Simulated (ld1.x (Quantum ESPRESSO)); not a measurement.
# An RRKJ potential for zinc, from input to tests

Aim: build the potential from the settings below, then test how well it stands in for the atom: other configurations, scattering, ghost states and the plane-wave cutoff that it needs.

Program: ld1.x (Quantum ESPRESSO) 7.5. Reference atom: PBEsol, scalar-relativistic, spherical and spin-unpolarised. All values are calculated.

### Step 1. The atom and the settings

The settings as typed:

* element: zinc (Zn, Z = 30)
* type: norm-conserving RRKJ (Kleinman–Bylander form)
* frozen core: [Ar]
* valence charge: 12
* reference configuration: 3d10 4s1.75 4p0.25
* partial waves: 4s (bound): rc 1.90 bohr; 4p (bound): rc 2.85 bohr; 3d (bound): rc 0.90 bohr
* local potential: all-electron potential smoothed inside 1.90 bohr (lloc = -1)
* core correction: Bessel-smoothed model core inside 0.65 bohr

The nodes and maxima of the atom's own shells, from an earlier all-electron run, set the scale for the radii.

All-electron outer shells of the reference configuration (PBEsol, scalar-relativistic, ld1.x):

```json
{"shell": "3s", "level (eV)": "-129.54", "outermost node (bohr)": "0.28", "outermost maximum (bohr)": "0.59"}
{"shell": "3p", "level (eV)": "-83.87", "outermost node (bohr)": "0.25", "outermost maximum (bohr)": "0.59"}
{"shell": "3d", "level (eV)": "-10.77", "outermost node (bohr)": "–", "outermost maximum (bohr)": "0.56"}
{"shell": "4s", "level (eV)": "-6.40", "outermost node (bohr)": "0.85", "outermost maximum (bohr)": "2.09"}
{"shell": "4p", "level (eV)": "-1.37", "outermost node (bohr)": "0.92", "outermost maximum (bohr)": "3.00"}
```

### Step 2. Generating the potential

Zn.in reads:

```
 &input
   title='Zn', zed=30., rel=1, dft='PBESOL', iswitch=3,
   config='[Ar] 3d10 4s1.75 4p0.25',
   nld=3, rlderiv=3.10, eminld=-3.0, emaxld=5.0, deld=0.02
 /
 &inputp
   pseudotype=2, tm=.false., rho0=0.02, lloc=-1, rcloc=1.90,
   nlcc=.true., new_core_ps=.true., rcore=0.65,
   file_pseudopw='Zn.UPF', file_wfcaegen='ae.wfc', file_wfcncgen='nc.wfc', file_beta='beta', file_chi='chi'
 /
3
4S  1  0   1.75   0.00  1.90  1.90  0.0
4P  2  1   0.25   0.00  2.85  2.85  0.0
3D  3  2  10.00   0.00  0.90  0.90  0.0
 &test
   configts(1)='3d10 4s1.75 4p0.25'
 /
```

Command:

```bash
ld1.x < Zn.in > Zn.out
```

The output, Zn.out (without the banner and most projector matrices):

```text
     Program LD1 v.7.5
     --------------------------- All-electron run ----------------------------

     Zn
     scalar relativistic calculation

     atomic number is 30.00
     dft =PBESOL   lsd =0 sic =0 latt =0  beta=0.20 tr2=1.0E-14
     Exchange-correlation= PBESOL
                           (   1   4  10   8   0   0   0)
     mesh =1201 r(mesh) =  99.36527 a.u. xmin = -7.00 dx = 0.01250
     1 Ry =  13.60569312 eV, c = 137.03599908

     n l     nl                  e(Ry)          e(Ha)          e(eV)
     1 0     1S 1( 2.00)      -699.5494      -349.7747     -9517.8550
     2 0     2S 1( 2.00)       -85.1012       -42.5506     -1157.8606
     2 1     2P 1( 6.00)       -73.7963       -36.8981     -1004.0497
     3 0     3S 1( 2.00)        -9.5207        -4.7603      -129.5353
     3 1     3P 1( 6.00)        -6.1643        -3.0822       -83.8700
     3 2     3D 1(10.00)        -0.7917        -0.3958       -10.7711
     4 0     4S 1( 1.75)        -0.4704        -0.2352        -6.3995
     4 1     4P 1( 0.25)        -0.1009        -0.0505        -1.3731

     final scf error:  2.7E-15 reached in  27 iterations

     Etot =   -3589.112046 Ry,   -1794.556023 Ha,  -48832.357082 eV

     Ekin =    3645.880129 Ry,    1822.940065 Ha,   49604.726201 eV
     Encl =   -8650.708979 Ry,   -4325.354489 Ha, -117698.891659 eV
     Eh   =    1555.813905 Ry,     777.906952 Ha,   21167.926544 eV
     Exc  =    -140.097101 Ry,     -70.048551 Ha,   -1906.118169 eV

     normalization and overlap integrals

     s(1S/1S) =  1.000000  <r> =   0.0503  <r2> =    0.0034  r(max) =   0.0329
     s(2S/2S) =  1.000000  <r> =   0.2264  <r2> =    0.0604  r(max) =   0.1894
     s(2P/2P) =  1.000000  <r> =   0.1984  <r2> =    0.0483  r(max) =   0.1513
     s(3S/3S) =  1.000000  <r> =   0.6816  <r2> =    0.5371  r(max) =   0.5908
     s(3P/3P) =  1.000000  <r> =   0.7138  <r2> =    0.6024  r(max) =   0.5908
     s(3D/3D) =  1.000000  <r> =   0.9096  <r2> =    1.1249  r(max) =   0.5620
     s(4S/4S) =  1.000000  <r> =   2.6186  <r2> =    8.0464  r(max) =   2.0882
     s(4P/4P) =  1.000000  <r> =   4.2144  <r2> =   22.0127  r(max) =   3.0006

     ------------------------ End of All-electron run ------------------------

     --------------------- Generating NC pseudopotential ---------------------

      Generating local potential from pseudized AE potential:
      Matching radius rcloc =   1.9000

      Local pseudo, rcloc= 1.913 Estimated cut-off energy=     6.68 Ry

      Computing core charge for nlcc:

       r > 0.65 : true rho core
      Core charge pseudized with two Bessel functions
      Integrated core pseudo-charge :   9.63

      Wfc   4S  rcut= 1.913  Estimated cut-off energy=       11.85 Ry
      Using 4 Bessel functions for this wfc, rho(0) = 0.020
      This function has    0 nodes for 0 < r <    1.913

      Wfc   4P  rcut= 2.854  Estimated cut-off energy=       21.26 Ry
      This function has    0 nodes for 0 < r <    2.854

      Wfc   3D  rcut= 0.904  Estimated cut-off energy=      284.88 Ry
      This function has    0 nodes for 0 < r <    0.904

     ------------------- End of pseudopotential generation -------------------

     [... the all-electron block is printed once more ...]


     Computing logarithmic derivative in   3.09588
     Computing logarithmic derivative in   3.09588
     Computing the partial wave expansion
     R is outside the sphere for l=    0 j= 0.00
     R is outside the sphere for l=    1 j= 0.00
     R is outside the sphere for l=    2 j= 0.00

     ---------------------- Testing the pseudopotential ----------------------

     Zn
     scalar relativistic calculation

     atomic number is 30.00   valence charge is 12.00
     dft =PBESOL   lsd =0 sic =0 latt =0  beta=0.20 tr2=1.0E-14
     mesh =1201 r(mesh) =  99.36527 xmin = -7.00 dx = 0.01250

     n l     nl             e AE (Ry)        e PS (Ry)    De AE-PS (Ry)
     3 2     3D   1(10.00)       -0.79166       -0.79166        0.00000
     1 0     4S   1( 1.75)       -0.47036       -0.47036        0.00000
     2 1     4P   1( 0.25)       -0.10092       -0.10092        0.00000

     eps = 4.3E-15  iter =  4

     Etot =   -3589.112046 Ry,   -1794.556023 Ha,  -48832.357082 eV
     Etotps =  -147.733901 Ry,     -73.866951 Ha,   -2010.022125 eV

     Ekin =     190.531653 Ry,      95.265827 Ha,    2592.315202 eV
     Encl =    -263.174969 Ry,    -131.587485 Ha,   -3580.677869 eV
     Ehrt =     120.566267 Ry,      60.283134 Ha,    1640.387631 eV
     Ecxc =     -47.492543 Ry,     -23.746271 Ha,    -646.168964 eV
     (Ecc =     -21.225333 Ry,     -10.612667 Ha,    -288.785368 eV)
     Epseu=    -148.164309 Ry,     -74.082155 Ha,   -2015.878127 eV

     ---------------------- End of pseudopotential test ----------------------
```

Wall time 1.5 s (1 thread of Neoverse-V1, shared host). This counts the later configuration tests of the new file too.

All-electron and pseudo partial waves u(r) = r·R(r), from the program's wave files:

```tsv
r (bohr)	3d AE	3d PS
0.143	0.2520	0.0929
0.285	0.7072	0.5186
0.428	0.9707	0.9910
0.570	1.0359	1.1245
0.713	0.9908	1.0180
0.855	0.9008	0.9012
0.998	0.7982	0.7982
1.140	0.6994	0.6994
1.283	0.6086	0.6086
1.425	0.5288	0.5288
1.568	0.4587	0.4587
1.710	0.3984	0.3984
1.853	0.3460	0.3460
1.995	0.3011	0.3011
2.138	0.2620	0.2620
2.280	0.2285	0.2285
2.423	0.1992	0.1992
2.565	0.1740	0.1740
2.708	0.1519	0.1519
2.850	0.1328	0.1328
2.992	0.1162	0.1162
3.135	0.1016	0.1016
3.278	0.0888	0.0888
3.420	0.0778	0.0778
3.563	0.0681	0.0681
3.705	0.0596	0.0596
```

### Step 3. Transferability test

Zn.test.in reads:

```
 &input
   title='Zn', zed=30., rel=1, dft='PBESOL', iswitch=2,
   config='[Ar] 3d10 4s1.75 4p0.25'
 /
 &test
   file_pseudo='Zn.UPF', nconf=8,
   configts(1)='3d10 4s1.75 4p0.25',
   configts(2)='3d10 4s2 4p0',
   configts(3)='3d10 4s1 4p0',
   configts(4)='3d10 4s0 4p0',
   configts(5)='3d10 4s1 4p1',
   configts(6)='3d9 4s0 4p0',
   configts(7)='3d10 4s0 4p2',
   configts(8)='3d9 4s2 4p0'
 /
```

Command:

```bash
ld1.x < Zn.test.in > Zn.test.out
```

Zn.test.out, the pseudopotential blocks, each with the warnings that came before it:

```text
     ---------------------- Testing the pseudopotential ----------------------

     Zn
     scalar relativistic calculation

     atomic number is 30.00   valence charge is 12.00
     dft =PBESOL   lsd =0 sic =0 latt =0  beta=0.20 tr2=1.0E-14
     mesh =1201 r(mesh) =  99.36527 xmin = -7.00 dx = 0.01250

     n l     nl             e AE (Ry)        e PS (Ry)    De AE-PS (Ry)
     3 2     3D   1(10.00)       -0.79166       -0.79166        0.00000
     1 0     4S   1( 1.75)       -0.47036       -0.47036        0.00000
     2 1     4P   1( 0.25)       -0.10092       -0.10092        0.00000

     eps = 1.5E-15  iter = 14

     Etot =   -3589.112046 Ry,   -1794.556023 Ha,  -48832.357082 eV
     Etotps =  -147.733900 Ry,     -73.866950 Ha,   -2010.022107 eV

     Ekin =     190.531656 Ry,      95.265828 Ha,    2592.315240 eV
     Encl =    -263.174969 Ry,    -131.587484 Ha,   -3580.677864 eV
     Ehrt =     120.566267 Ry,      60.283133 Ha,    1640.387628 eV
     Ecxc =     -47.492543 Ry,     -23.746271 Ha,    -646.168964 eV
     (Ecc =     -21.225333 Ry,     -10.612667 Ha,    -288.785368 eV)
     Epseu=    -148.164311 Ry,     -74.082155 Ha,   -2015.878147 eV

     ---------------------- End of pseudopotential test ----------------------

     ---------------------- Testing the pseudopotential ----------------------

     Zn
     [...]
     n l     nl             e AE (Ry)        e PS (Ry)    De AE-PS (Ry)
     3 2     3D   1(10.00)       -0.74737       -0.74784        0.00048
     1 0     4S   1( 2.00)       -0.44082       -0.44075       -0.00007
     2 1     4P   1( 0.00)       -0.07904       -0.07904        0.00000

     eps = 4.6E-15  iter = 17

     Etot =   -3589.203378 Ry,   -1794.601689 Ha,  -48833.599715 eV
     Etotps =  -147.825232 Ry,     -73.912616 Ha,   -2011.264742 eV
     dEtot_ae =      -0.091332 Ry
     dEtot_ps =      -0.091332 Ry,   Delta E=       0.000000 Ry

     [...]
     ---------------------- End of pseudopotential test ----------------------

     ---------------------- Testing the pseudopotential ----------------------

     Zn
     [...]
     n l     nl             e AE (Ry)        e PS (Ry)    De AE-PS (Ry)
     3 2     3D   1(10.00)       -1.45468       -1.44999       -0.00469
     1 0     4S   1( 1.00)       -1.02785       -1.02880        0.00095
     2 1     4P   1( 0.00)       -0.56657       -0.56725        0.00068

     eps = 3.8E-15  iter = 12

     Etot =   -3588.475779 Ry,   -1794.237890 Ha,  -48823.700231 eV
     Etotps =  -147.097256 Ry,     -73.548628 Ha,   -2001.360128 eV
     dEtot_ae =       0.636267 Ry
     dEtot_ps =       0.636644 Ry,   Delta E=      -0.000377 Ry

     [...]
     ---------------------- End of pseudopotential test ----------------------

     ---------------------- Testing the pseudopotential ----------------------

     Zn
     [...]
     n l     nl             e AE (Ry)        e PS (Ry)    De AE-PS (Ry)
     3 2     3D   1(10.00)       -2.26633       -2.25747       -0.00886  !
     1 0     4S   1( 0.00)       -1.67795       -1.68282        0.00487
     2 1     4P   1( 0.00)       -1.13417       -1.13843        0.00427

     eps = 1.1E-15  iter = 11

     Etot =   -3587.127202 Ry,   -1793.563601 Ha,  -48805.351898 eV
     Etotps =  -145.746000 Ry,     -72.873000 Ha,   -1982.975354 eV
     dEtot_ae =       1.984844 Ry
     dEtot_ps =       1.987900 Ry,   Delta E=      -0.003055 Ry

     [...]
     ---------------------- End of pseudopotential test ----------------------

     ---------------------- Testing the pseudopotential ----------------------

     Zn
     [...]
     n l     nl             e AE (Ry)        e PS (Ry)    De AE-PS (Ry)
     3 2     3D   1(10.00)       -0.90851       -0.90747       -0.00104
     1 0     4S   1( 1.00)       -0.54469       -0.54492        0.00024
     2 1     4P   1( 1.00)       -0.15388       -0.15388        0.00000

     eps = 2.7E-15  iter = 22

     Etot =   -3588.826618 Ry,   -1794.413309 Ha,  -48828.473630 eV
     Etotps =  -147.448359 Ry,     -73.724179 Ha,   -2006.137118 eV
     dEtot_ae =       0.285428 Ry
     dEtot_ps =       0.285541 Ry,   Delta E=      -0.000113 Ry

     [...]
     ---------------------- End of pseudopotential test ----------------------

     Warning: n=3, l=2 expected 0 nodes, found 1
     ---------------------- Testing the pseudopotential ----------------------

     Zn
     [...]
     n l     nl             e AE (Ry)        e PS (Ry)    De AE-PS (Ry)
     3 2     3D   1( 9.00)       -3.72556       -3.76730        0.04174  !
     1 0     4S   1( 0.00)       -2.59338       -2.60867        0.01529  !
     2 1     4P   1( 0.00)       -1.93722       -1.94016        0.00294

     eps = 7.9E-15  iter = 10

     Etot =   -3584.149866 Ry,   -1792.074933 Ha,  -48764.843178 eV
     Etotps =  -142.755552 Ry,     -71.377776 Ha,   -1942.288235 eV
     dEtot_ae =       4.962180 Ry
     dEtot_ps =       4.978348 Ry,   Delta E=      -0.016167 Ry

     [...]
     ---------------------- End of pseudopotential test ----------------------

     ---------------------- Testing the pseudopotential ----------------------

     Zn
     [...]
     n l     nl             e AE (Ry)        e PS (Ry)    De AE-PS (Ry)
     3 2     3D   1(10.00)       -1.04286       -1.04128       -0.00158
     1 0     4S   1( 0.00)       -0.62447       -0.62507        0.00060
     2 1     4P   1( 2.00)       -0.21070       -0.21072        0.00001

     eps = 1.7E-15  iter = 17

     Etot =   -3588.424042 Ry,   -1794.212021 Ha,  -48822.996307 eV
     Etotps =  -147.045336 Ry,     -73.522668 Ha,   -2000.653711 eV
     dEtot_ae =       0.688004 Ry
     dEtot_ps =       0.688564 Ry,   Delta E=      -0.000560 Ry

     [...]
     ---------------------- End of pseudopotential test ----------------------

     ---------------------- Testing the pseudopotential ----------------------

     Zn
     [...]
     n l     nl             e AE (Ry)        e PS (Ry)    De AE-PS (Ry)
     3 2     3D   1( 9.00)       -1.93657       -1.96460        0.02803  !
     1 0     4S   1( 2.00)       -1.17029       -1.16518       -0.00511  !
     2 1     4P   1( 0.00)       -0.65881       -0.65135       -0.00746  !

     eps = 3.6E-15  iter = 23

     Etot =   -3587.885309 Ry,   -1793.942655 Ha,  -48815.666476 eV
     Etotps =  -146.493344 Ry,     -73.246672 Ha,   -1993.143481 eV
     dEtot_ae =       1.226737 Ry
     dEtot_ps =       1.240556 Ry,   Delta E=      -0.013819 Ry

     [...]
     ---------------------- End of pseudopotential test ----------------------
```

Energies count from the reference configuration 3d10 4s1.75 4p0.25; the error is all-electron less pseudo. A star marks tests that logged a warning.

```tsv
valence configuration	charge	ΔE all-electron (eV)	error AE − PS (meV)
3d10 4s2 4p0	0	-1.243	0.0
3d10 4s1 4p0	+1	8.657	-5.1
3d10 4s0 4p0	+2	27.005	-42
3d10 4s1 4p1	0	3.883	-1.5
3d9 4s0 4p0 *	+3	67.514	-220
3d10 4s0 4p2	0	9.361	-7.6
3d9 4s2 4p0	+1	16.691	-188
```

### Step 4. Logarithmic derivatives

Taken from the files of the generation run. The phase is arctan(r·u′/u) with u = r·R, unwrapped, with energies in Ry. A pole is an energy at which the radial function vanishes at the test radius. The pseudo phase is shifted by a multiple of π to meet the all-electron one at the reference energy. Levels narrower than the energy grid can be missing from the poles. The last column is the largest difference on the grid between −1 and +1 Ry.

| channel | radius (bohr) | reference (Ry) | poles AE | poles PS | window around the reference with phases within 0.05 rad (Ry) | largest difference near zero (rad) |
| --- | --- | --- | --- | --- | --- | --- |
| s | 3.10 | -0.47 | 0.18 | 0.17, 2.94 | below 1.3 | 0.013 |
| p | 3.10 | -0.10 | 1.03 | 1.01, 4.95 | below 2.2 | 0.003 |
| d | 3.10 | -0.79 | -0.77, 2.58 | -0.77, 2.73 | below 0.7 | 0.078 |

Phases (rad) along the scan:

```tsv
E (Ry)	d AE	d PS	s AE	s PS
-3.00	1.390	1.390	1.361	1.361
-2.52	1.375	1.375	1.334	1.334
-2.04	1.354	1.354	1.293	1.293
-1.56	1.324	1.325	1.218	1.217
-1.08	1.263	1.263	1.016	1.015
-0.60	-1.828	-1.827	-0.302	-0.303
-0.12	-1.960	-1.957	-1.426	-1.427
0.36	-2.182	-2.170	-1.625	-1.629
0.84	-2.972	-2.894	-1.736	-1.749
1.32	-4.176	-4.117	-1.860	-1.911
1.80	-4.523	-4.494	-2.107	-2.483
2.28	-4.658	-4.635	-2.990	-4.245
2.76	-4.740	-4.716	-4.137	-4.637
3.24	-4.810	-4.779	-4.448	-4.844
3.72	-4.895	-4.844	-4.567	-5.474
4.20	-5.051	-4.934	-4.633	-7.399
4.68	-5.599	-5.118	-4.677	-7.666
```

### Step 5. Plane-wave convergence, by spherical Bessel functions

A separate test, outside the generator: the pseudo-atom's Hamiltonian at the reference potential is diagonalised in spherical Bessel functions j_l(qr) that vanish at 20 bohr, with q² up to the cutoff.

All-electron valence levels (Ry): 4s -0.4704, 4p -0.1009, 3d -0.7917. The lowest levels of each channel (Ry) by cutoff; the last column sums, over occupied levels, occupation times the distance from the level at 400 Ry. A positive value at high cutoff is not a bound level.

```tsv
cutoff (Ry)	s #1	p #1	d #1	f #1	Σ f·Δε (mRy)
8	-0.4420	-0.0995	0.0499	0.0996	8466.7
15	-0.4488	-0.1009	0.0499	0.0996	8453.9
25	-0.4576	-0.1009	0.0498	0.0996	8438.0
40	-0.4697	-0.1009	0.0498	0.0996	8416.2
55	-0.4703	-0.1009	0.0496	0.0996	8413.8
90	-0.4704	-0.1009	0.0426	0.0996	8343.5
120	-0.4704	-0.1009	-0.4482	0.0996	3435.8
180	-0.4704	-0.1009	-0.7829	0.0996	88.8
230	-0.4704	-0.1009	-0.7914	0.0996	3.5
260	-0.4704	-0.1009	-0.7915	0.0996	2.8
300	-0.4704	-0.1009	-0.7917	0.0996	0.6
400	-0.4704	-0.1009	-0.7917	0.0996	0.0
```

The sum stays within 10 mRy from 230 Ry and within 1 mRy from 300 Ry. The sum leaves out empty levels, which can need more. Ghost test: no level below the all-electron spectrum of its channel (s, p, d, f tested).

### Step 6. Summary of results

| quantity | value |
| --- | --- |
| cutoffs for 10 and 1 mRy, occupied levels | 230 Ry and 300 Ry |
| bound ghosts | none found |
| largest test error (AE − PS) | -220 meV, for 3d9 4s0 4p0 (this test logged a warning) |
| largest phase difference near zero energy, channels read | 0.078 rad |

**Reading.** The worst unpolarised test, 3d9 4s0 4p0, is off by 220 meV on 67.5 eV; by total energies transferability rates as poor. That test lies far up in energy; among those under 40 eV, nearer to bonding, the largest error is 188 meV. By its cutoff, 230 Ry for the looser tolerance, it is very hard. The slowest occupied level is 3d: taken alone it needs 230 Ry to come within 1 mRy, against 40 Ry for 4s. The Bessel-basis test finds no level below the valence levels. Near zero energy the largest phase difference among the channels read is 0.08 rad, in the d channel. All of this concerns the isolated atom, not yet a solid.
